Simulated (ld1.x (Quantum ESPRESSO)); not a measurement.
# A PAW potential for C, from input to tests

Aim: build the potential from the settings below, then test how well it stands in for the atom: other configurations, scattering, ghost states and the plane-wave cutoff that it needs.

The numbers are computed with ld1.x (Quantum ESPRESSO) 7.5 (PBE, scalar-relativistic, spin-unpolarised reference atom).

**1. The atom and the settings**

The settings as typed:

```
element                 : carbon (C, Z = 6)
type                    : PAW
frozen core             : [He]
valence charge          : 4
reference configuration : 2s1 2p3
partial waves           : 2s (bound): rcut 0.90, rcutus 1.25 bohr; 2s channel at 3.25 Ry: rcut 0.90, rcutus 1.25 bohr; 2p (bound): rcut 2.60, rcutus 3.20 bohr; 2p channel at 0.55 Ry: rcut 2.60, rcutus 3.20 bohr; 3d channel at -0.15 Ry: rcut 2.85, rcutus 3.30 bohr; 3d channel at 0.25 Ry: rcut 2.85, rcutus 3.30 bohr
local potential         : all-electron potential smoothed inside 2.85 bohr (lloc = -1)
core correction         : not asked for
augmentation charge     : PSQ, inside the norm-conserving radii
```

The nodes and maxima of the atom's own shells, from an earlier all-electron run, set the scale for the radii.

All-electron outer shells of the reference configuration (PBE, scalar-relativistic, ld1.x):

| shell | level (eV) | outermost node (bohr) | outermost maximum (bohr) |
| --- | --- | --- | --- |
| 1s | -274.35 | – | 0.17 |
| 2s | -14.20 | 0.38 | 1.22 |
| 2p | -5.71 | – | 1.20 |

**2. Generating the potential**

C.in

```
 &input
   title='C', zed=6., rel=1, dft='PBE', iswitch=3,
   config='[He] 2s1 2p3 3d-2',
   nld=3, rlderiv=3.60, eminld=-3.0, emaxld=5.0, deld=0.02
 /
 &inputp
   pseudotype=3, lpaw=.true., tm=.true., lloc=-1, rcloc=2.85,
   nlcc=.false.,
   which_augfun='PSQ', rmatch_augfun_nc=.true.,
   file_pseudopw='C.UPF', file_wfcaegen='ae.wfc', file_wfcncgen='nc.wfc', file_beta='beta', file_chi='chi', file_wfcusgen='us.wfc'
 /
6
2S  1  0   1.00   0.00  0.90  1.25  0.0
2S  1  0   0.00   3.25  0.90  1.25  0.0
2P  2  1   3.00   0.00  2.60  3.20  0.0
2P  2  1   0.00   0.55  2.60  3.20  0.0
3D  3  2  -2.00  -0.15  2.85  3.30  0.0
3D  3  2  -2.00   0.25  2.85  3.30  0.0
 &test
   configts(1)='2s1 2p3'
 /
```

Started as:

```bash
$ ld1.x < C.in > C.out
```

The output, C.out (without the banner and most projector matrices):

```text
     Program LD1 v.7.5
     --------------------------- All-electron run ----------------------------

     C
     scalar relativistic calculation

     atomic number is  6.00
     dft =PBE   lsd =0 sic =0 latt =0  beta=0.20 tr2=1.0E-14
     Exchange-correlation= PBE
                           (   1   4   3   4   0   0   0)
     mesh =1073 r(mesh) = 100.30751 a.u. xmin = -7.00 dx = 0.01250
     1 Ry =  13.60569312 eV, c = 137.03599908

     n l     nl                  e(Ry)          e(Ha)          e(eV)
     1 0     1S 1( 2.00)       -20.1641       -10.0820      -274.3462
     2 0     2S 1( 1.00)        -1.0438        -0.5219       -14.2011
     2 1     2P 1( 3.00)        -0.4198        -0.2099        -5.7123

     final scf error:  5.1E-15 reached in  28 iterations

     Etot =     -74.906837 Ry,     -37.453419 Ha,   -1019.159437 eV

     Ekin =      74.707031 Ry,      37.353516 Ha,    1016.440938 eV
     Encl =    -174.660013 Ry,     -87.330007 Ha,   -2376.370540 eV
     Eh   =      35.089017 Ry,      17.544508 Ha,     477.410395 eV
     Exc  =     -10.042872 Ry,      -5.021436 Ha,    -136.640230 eV

     normalization and overlap integrals

     s(1S/1S) =  1.000000  <r> =   0.2705  <r2> =    0.0992  r(max) =   0.1730
     s(2S/2S) =  1.000000  <r> =   1.5653  <r2> =    2.9645  r(max) =   1.2162
     s(2P/2P) =  1.000000  <r> =   1.7751  <r2> =    4.1232  r(max) =   1.2011

     ------------------------ End of All-electron run ------------------------

     --------------------- Generating PAW atomic setup --------------------

      Generating local potential from pseudized AE potential:
      Matching radius rcloc =   2.8500

      Local pseudo, rcloc= 2.881 Estimated cut-off energy=     2.96 Ry

      Computing core charge for PAW:

       r > 0.50 : true rho core
       r < 0.50 : rho core = a sin(br)/r    a=   5.05  b=   5.18

      Integrated core pseudo-charge :   0.69
      Wfc-us  2S rcutus= 1.263  Estimated cut-off energy=    28.12 Ry
      Wfc-us  2S rcutus= 1.263  Estimated cut-off energy=    39.96 Ry
      Wfc-us  2P rcutus= 3.184  Estimated cut-off energy=     8.08 Ry
      Wfc-us  2P rcutus= 3.184  Estimated cut-off energy=    16.41 Ry
      Wfc-us  3D rcutus= 3.265  Estimated cut-off energy=     9.41 Ry
      Wfc-us  3D rcutus= 3.265  Estimated cut-off energy=     9.76 Ry

     Required augmentation: PSQ   radius:    3.300000

     Q pseudized with Bessel functions
     Expected ecutrho=     284.0834 due to l1=  0   l2=  2

     Estimated PAW energy =  -17.146662 Ryd

     The PAW screened D coefficients
    -0.43401    -0.18854     0.00000     0.00000     0.00000     0.00000
    -0.18854    -0.20863     0.00000     0.00000     0.00000     0.00000
     0.00000     0.00000    -0.51685    -0.30664     0.00000     0.00000
     0.00000     0.00000    -0.30664    -1.86161     0.00000     0.00000
     0.00000     0.00000     0.00000     0.00000    -0.00629    -0.00799
     0.00000     0.00000     0.00000     0.00000    -0.00799    -0.00920

     The PAW descreened D coefficients (US)
    -0.51720    -0.27152     0.00000     0.00000     0.00000     0.00000
    -0.27152    -0.31236     0.00000     0.00000     0.00000     0.00000
     0.00000     0.00000     0.28267    -0.36033     0.00000     0.00000
     0.00000     0.00000    -0.36033    -3.20473     0.00000     0.00000
     0.00000     0.00000     0.00000     0.00000     0.00163     0.00115
     0.00000     0.00000     0.00000     0.00000     0.00115     0.00166

     ------------------- End of pseudopotential generation -------------------

     [... the all-electron block is printed once more ...]


     Computing logarithmic derivative in   3.58590
     Computing logarithmic derivative in   3.58590
     Computing the partial wave expansion
     R is outside the sphere for l=    0 j= 0.00
     R is outside the sphere for l=    0 j= 0.00
     R is outside the sphere for l=    1 j= 0.00
     R is outside the sphere for l=    1 j= 0.00
     R is outside the sphere for l=    2 j= 0.00
     R is outside the sphere for l=    2 j= 0.00

     ---------------------- Testing the pseudopotential ----------------------

     C
     scalar relativistic calculation

     atomic number is  6.00   valence charge is  4.00
     dft = SLA  PW   PBX  PBC   lsd =0 sic =0 latt =0  beta=0.20 tr2=1.0E-14
     mesh =1073 r(mesh) = 100.30751 xmin = -7.00 dx = 0.01250

     n l     nl             e AE (Ry)        e PS (Ry)    De AE-PS (Ry)
     1 0     2S   1( 1.00)       -1.04376       -1.04376       -0.00000
     2 1     2P   1( 3.00)       -0.41985       -0.41985       -0.00000

     eps = 6.6E-17  iter =  3

     Etot =     -74.906837 Ry,     -37.453419 Ha,   -1019.159437 eV
     Etotps =   -17.146662 Ry,      -8.573331 Ha,    -233.292218 eV

     Ekin =      10.785547 Ry,       5.392773 Ha,     146.744841 eV
     Encl =     -26.500974 Ry,     -13.250487 Ha,    -360.564115 eV
     Ehrt =       8.611637 Ry,       4.305818 Ha,     117.167287 eV
     Ecxc =     -10.042872 Ry,      -5.021436 Ha,    -136.640232 eV

     ---------------------- End of pseudopotential test ----------------------
```

Run time: 1.7 s. Hardware: 1 thread of Neoverse-V2, shared host. This counts the later configuration tests of the new file too.

Partial waves on a coarse radial grid (AE all-electron, PS pseudo):

```tsv
r (bohr)	2p AE	2p PS	2s AE	2s PS
0.165	0.1092	0.0097	-0.3434	0.1837
0.330	0.2901	0.0380	-0.0939	0.3569
0.495	0.4508	0.0826	0.2345	0.5101
0.660	0.5703	0.1397	0.5008	0.6364
0.825	0.6506	0.2050	0.6806	0.7314
0.990	0.6958	0.2733	0.7812	0.7930
1.155	0.7128	0.3394	0.8200	0.8206
1.320	0.7086	0.3987	0.8147	0.8147
1.485	0.6896	0.4474	0.7805	0.7805
1.650	0.6606	0.4829	0.7290	0.7290
1.815	0.6256	0.5038	0.6684	0.6684
1.980	0.5871	0.5101	0.6044	0.6044
2.145	0.5472	0.5030	0.5407	0.5407
2.310	0.5072	0.4850	0.4797	0.4797
2.475	0.4681	0.4589	0.4227	0.4227
2.640	0.4305	0.4277	0.3705	0.3705
2.805	0.3948	0.3943	0.3233	0.3233
2.970	0.3613	0.3613	0.2811	0.2811
3.135	0.3300	0.3300	0.2437	0.2437
3.300	0.3009	0.3009	0.2108	0.2108
3.465	0.2741	0.2741	0.1819	0.1819
3.630	0.2494	0.2494	0.1567	0.1567
3.795	0.2267	0.2267	0.1348	0.1348
3.960	0.2059	0.2059	0.1158	0.1158
4.125	0.1869	0.1869	0.0994	0.0994
4.290	0.1695	0.1695	0.0851	0.0851
```

**3. Transferability test**

C.test.in

```
 &input
   title='C', zed=6., rel=1, dft='PBE', iswitch=2,
   config='[He] 2s1 2p3 3d-2'
 /
 &test
   file_pseudo='C.UPF', nconf=8,
   configts(1)='2s1 2p3',
   configts(2)='2s2 2p2',
   configts(3)='2s2 2p1',
   configts(4)='2s2 2p0',
   configts(5)='2s2 2p2.3',
   configts(6)='2s2 2p1.5',
   configts(7)='2s0 2p4',
   configts(8)='2s1 2p2'
 /
```

Started as:

```bash
$ ld1.x < C.test.in > C.test.out
```

C.test.out, the pseudopotential blocks, each with the warnings that came before it:

```text
     ---------------------- Testing the pseudopotential ----------------------

     C
     scalar relativistic calculation

     atomic number is  6.00   valence charge is  4.00
     dft =SLA  PW   PBX  PBC   lsd =0 sic =0 latt =0  beta=0.20 tr2=1.0E-14
     mesh =1073 r(mesh) = 100.30751 xmin = -7.00 dx = 0.01250

     n l     nl             e AE (Ry)        e PS (Ry)    De AE-PS (Ry)
     1 0     2S   1( 1.00)       -1.04376       -1.04376       -0.00000
     2 1     2P   1( 3.00)       -0.41985       -0.41985       -0.00000

     eps = 6.6E-17  iter =  3

     Etot =     -74.906837 Ry,     -37.453419 Ha,   -1019.159437 eV
     Etotps =   -17.146662 Ry,      -8.573331 Ha,    -233.292218 eV

     Ekin =      10.785547 Ry,       5.392773 Ha,     146.744841 eV
     Encl =     -26.500974 Ry,     -13.250487 Ha,    -360.564115 eV
     Ehrt =       8.611637 Ry,       4.305818 Ha,     117.167287 eV
     Ecxc =     -10.042872 Ry,      -5.021436 Ha,    -136.640232 eV

     ---------------------- End of pseudopotential test ----------------------

     ---------------------- Testing the pseudopotential ----------------------

     C
     [...]
     n l     nl             e AE (Ry)        e PS (Ry)    De AE-PS (Ry)
     1 0     2S   1( 2.00)       -1.01067       -1.01051       -0.00015
     2 1     2P   1( 2.00)       -0.38849       -0.38831       -0.00018

     eps = 8.5E-18  iter =  9

     Etot =     -75.529950 Ry,     -37.764975 Ha,   -1027.637315 eV
     Etotps =   -17.769782 Ry,      -8.884891 Ha,    -241.770204 eV
     dEtot_ae =      -0.623112 Ry
     dEtot_ps =      -0.623120 Ry,   Delta E=       0.000008 Ry

     [...]
     ---------------------- End of pseudopotential test ----------------------

     Warning: n=1, l=0 expected 0 nodes, found 1
     Warning: n=2, l=1 expected 0 nodes, found 1
     ---------------------- Testing the pseudopotential ----------------------

     C
     [...]
     n l     nl             e AE (Ry)        e PS (Ry)    De AE-PS (Ry)
     1 0     2S   1( 2.00)       -1.89321       -1.89513        0.00193
     2 1     2P   1( 1.00)       -1.24984       -1.25135        0.00151

     eps = 6.4E-15  iter = 13

     Etot =     -74.731642 Ry,     -37.365821 Ha,   -1016.775790 eV
     Etotps =   -16.970881 Ry,      -8.485440 Ha,    -230.900594 eV
     dEtot_ae =       0.175195 Ry
     dEtot_ps =       0.175781 Ry,   Delta E=      -0.000586 Ry

     [...]
     ---------------------- End of pseudopotential test ----------------------

     ---------------------- Testing the pseudopotential ----------------------

     C
     [...]
     n l     nl             e AE (Ry)        e PS (Ry)    De AE-PS (Ry)
     1 0     2S   1( 2.00)       -2.96779       -2.96606       -0.00173
     2 1     2P   1( 0.00)       -2.33472       -2.32795       -0.00677  !

     eps = 4.7E-15  iter = 13

     Etot =     -72.956190 Ry,     -36.478095 Ha,    -992.619534 eV
     Etotps =   -15.196485 Ry,      -7.598242 Ha,    -206.758711 eV
     dEtot_ae =       1.950647 Ry
     dEtot_ps =       1.950177 Ry,   Delta E=       0.000470 Ry

     [...]
     ---------------------- End of pseudopotential test ----------------------

     ---------------------- Testing the pseudopotential ----------------------

     C
     [...]
     n l     nl             e AE (Ry)        e PS (Ry)    De AE-PS (Ry)
     1 0     2S   1( 2.00)       -0.79555       -0.79544       -0.00011
     2 1     2P   1( 2.30)       -0.18408       -0.18400       -0.00008

     eps = 7.7E-15  iter = 11

     Etot =     -75.615089 Ry,     -37.807544 Ha,   -1028.795691 eV
     Etotps =   -17.854877 Ry,      -8.927439 Ha,    -242.927981 eV
     dEtot_ae =      -0.708252 Ry
     dEtot_ps =      -0.708215 Ry,   Delta E=      -0.000036 Ry

     [...]
     ---------------------- End of pseudopotential test ----------------------

     ---------------------- Testing the pseudopotential ----------------------

     C
     [...]
     n l     nl             e AE (Ry)        e PS (Ry)    De AE-PS (Ry)
     1 0     2S   1( 2.00)       -1.42412       -1.42473        0.00061
     2 1     2P   1( 1.50)       -0.78795       -0.78846        0.00050

     eps = 3.0E-15  iter =  9

     Etot =     -75.238653 Ry,     -37.619327 Ha,   -1023.674027 eV
     Etotps =   -17.478445 Ry,      -8.739222 Ha,    -237.806355 eV
     dEtot_ae =      -0.331816 Ry
     dEtot_ps =      -0.331783 Ry,   Delta E=      -0.000033 Ry

     [...]
     ---------------------- End of pseudopotential test ----------------------

     ---------------------- Testing the pseudopotential ----------------------

     C
     [...]
     n l     nl             e AE (Ry)        e PS (Ry)    De AE-PS (Ry)
     1 0     2S   1( 0.00)       -1.07284       -1.07305        0.00022
     2 1     2P   1( 4.00)       -0.44775       -0.44782        0.00007

     eps = 4.1E-16  iter =  7

     Etot =     -74.282291 Ry,     -37.141146 Ha,   -1010.662061 eV
     Etotps =   -16.522059 Ry,      -8.261029 Ha,    -224.794059 eV
     dEtot_ae =       0.624546 Ry
     dEtot_ps =       0.624603 Ry,   Delta E=      -0.000058 Ry

     [...]
     ---------------------- End of pseudopotential test ----------------------

     BEWARE! Errors in PS-KS equations
     ---------------------- Testing the pseudopotential ----------------------

     C
     [...]
     n l     nl             e AE (Ry)        e PS (Ry)    De AE-PS (Ry)
     1 0     2S   1( 1.00)       -1.90007       -2.40895        0.50888  !
     2 1     2P   1( 2.00)       -1.25670       -1.25670        0.00000

     eps = 3.5E-28  iter =  6

     Etot =     -74.088243 Ry,     -37.044121 Ha,   -1008.021894 eV
     Etotps =   -11.876692 Ry,      -5.938346 Ha,    -161.590628 eV
     dEtot_ae =       0.818594 Ry
     dEtot_ps =       5.269970 Ry,   Delta E=      -4.451375 Ry

     [...]
     ---------------------- End of pseudopotential test ----------------------
```

1 test gave no usable energy difference (2s1 2p2).

The tests as a table, with energies relative to 2s1 2p3. A star marks tests that logged a warning. The frozen-core shift comes from a second all-electron run, not shown, with the core orbitals held at their reference shape; it is that run's ΔE less the relaxed one.

| valence configuration | charge | ΔE all-electron (eV) | error AE − PS (meV) | frozen-core shift (meV) |
| --- | --- | --- | --- | --- |
| 2s2 2p2 | 0 | -8.478 | +0.1 | +0.4 |
| 2s2 2p1 * | +1 | 2.384 | -8.0 | +0.4 |
| 2s2 2p0 | +2 | 26.540 | +6.4 | +2.3 |
| 2s2 2p2.3 | -0.3 | -9.636 | -0.5 | +0.4 |
| 2s2 2p1.5 | +0.5 | -4.515 | -0.4 | +0.4 |
| 2s0 2p4 | 0 | 8.497 | -0.8 | +0.4 |

**4. Logarithmic derivatives**

Taken from the files of the generation run. The phase is arctan(r·u′/u) with u = r·R, unwrapped, with energies in Ry. A pole is an energy at which the radial function vanishes at the test radius. The pseudo phase is shifted by a multiple of π to meet the all-electron one at the reference energy. Levels narrower than the energy grid can be missing from the poles. Left out: s, where the overlap operator is not positive , so their phases aren't trusted. The last column is the largest difference on the grid between −1 and +1 Ry.

```tsv
channel	radius (bohr)	reference (Ry)	poles AE	poles PS	window around the reference with phases within 0.05 rad (Ry)	largest difference near zero (rad)
p	3.59	-0.42	-0.32, 2.08	-0.32, 2.06	below 3.5	0.002
d	3.59	-0.15	1.62, 4.84	1.63	below 2.5	0.001
```

Phases (rad) along the scan:

```tsv
E (Ry)	p AE	p PS	d AE	d PS
-3.00	1.407	1.407	1.417	1.417
-2.52	1.391	1.391	1.404	1.404
-2.04	1.369	1.369	1.388	1.388
-1.56	1.336	1.335	1.366	1.366
-1.08	1.272	1.272	1.334	1.334
-0.60	0.945	0.944	1.281	1.281
-0.12	-1.788	-1.788	1.173	1.173
0.36	-2.127	-2.127	0.807	0.807
0.84	-3.598	-3.600	-0.890	-0.889
1.32	-4.468	-4.470	-1.456	-1.455
1.80	-4.654	-4.656	-1.623	-1.619
2.28	-4.749	-4.752	-1.769	-1.752
2.76	-4.835	-4.837	-2.168	-2.027
3.24	-4.978	-4.970	-4.088	-3.555
3.72	-5.596	-5.409	-4.520	-4.403
4.20	-7.383	-7.136	-4.634	-4.568
4.68	-7.676	-7.593	-4.696	-4.640
```

**5. Plane-wave convergence, by spherical Bessel functions**

This step uses the generator's waves and projectors in a separate script. Basis: spherical Bessel functions vanishing at 20 bohr, q² up to the cutoff; potential fixed at the reference.

No cutoffs are read. The overlap operator is not positive in s (lowest eigenvalue -0.800), so the test is not defined there. The ghost test is not conclusive.

**6. Outcome**

```
                                                quantity                                                                    value
                                                 cutoffs                                                           not determined
                                            bound ghosts                                                           not determined
                            largest test error (AE − PS)  -8.0 meV, for 2s2 2p1 (one of 2 tests with a warning) (1 test unsolved)
largest phase difference near zero energy, channels read                                                                0.002 rad
         lowest eigenvalue of the overlap (Bessel basis)                                                               -0.800 (s)
               density cutoff estimated by the generator                                                                   284 Ry
```

In words: The overlap operator is not positive definite in s, so a plane-wave run would break down once the basis is large enough. By total energies transferability is good where solved: the largest error is 8.0 meV on 2.4 eV, for 2s2 2p1. Freezing the core alone would shift it much less, so the error comes from the pseudisation. Of the tests 1 gave no usable energy difference, which is a warning in itself. No cutoffs are read. Ghosts could not be judged. Near zero energy the phases of the channels with partial waves that could be evaluated agree within 0.002 rad. All of this concerns the isolated atom, not yet a solid.
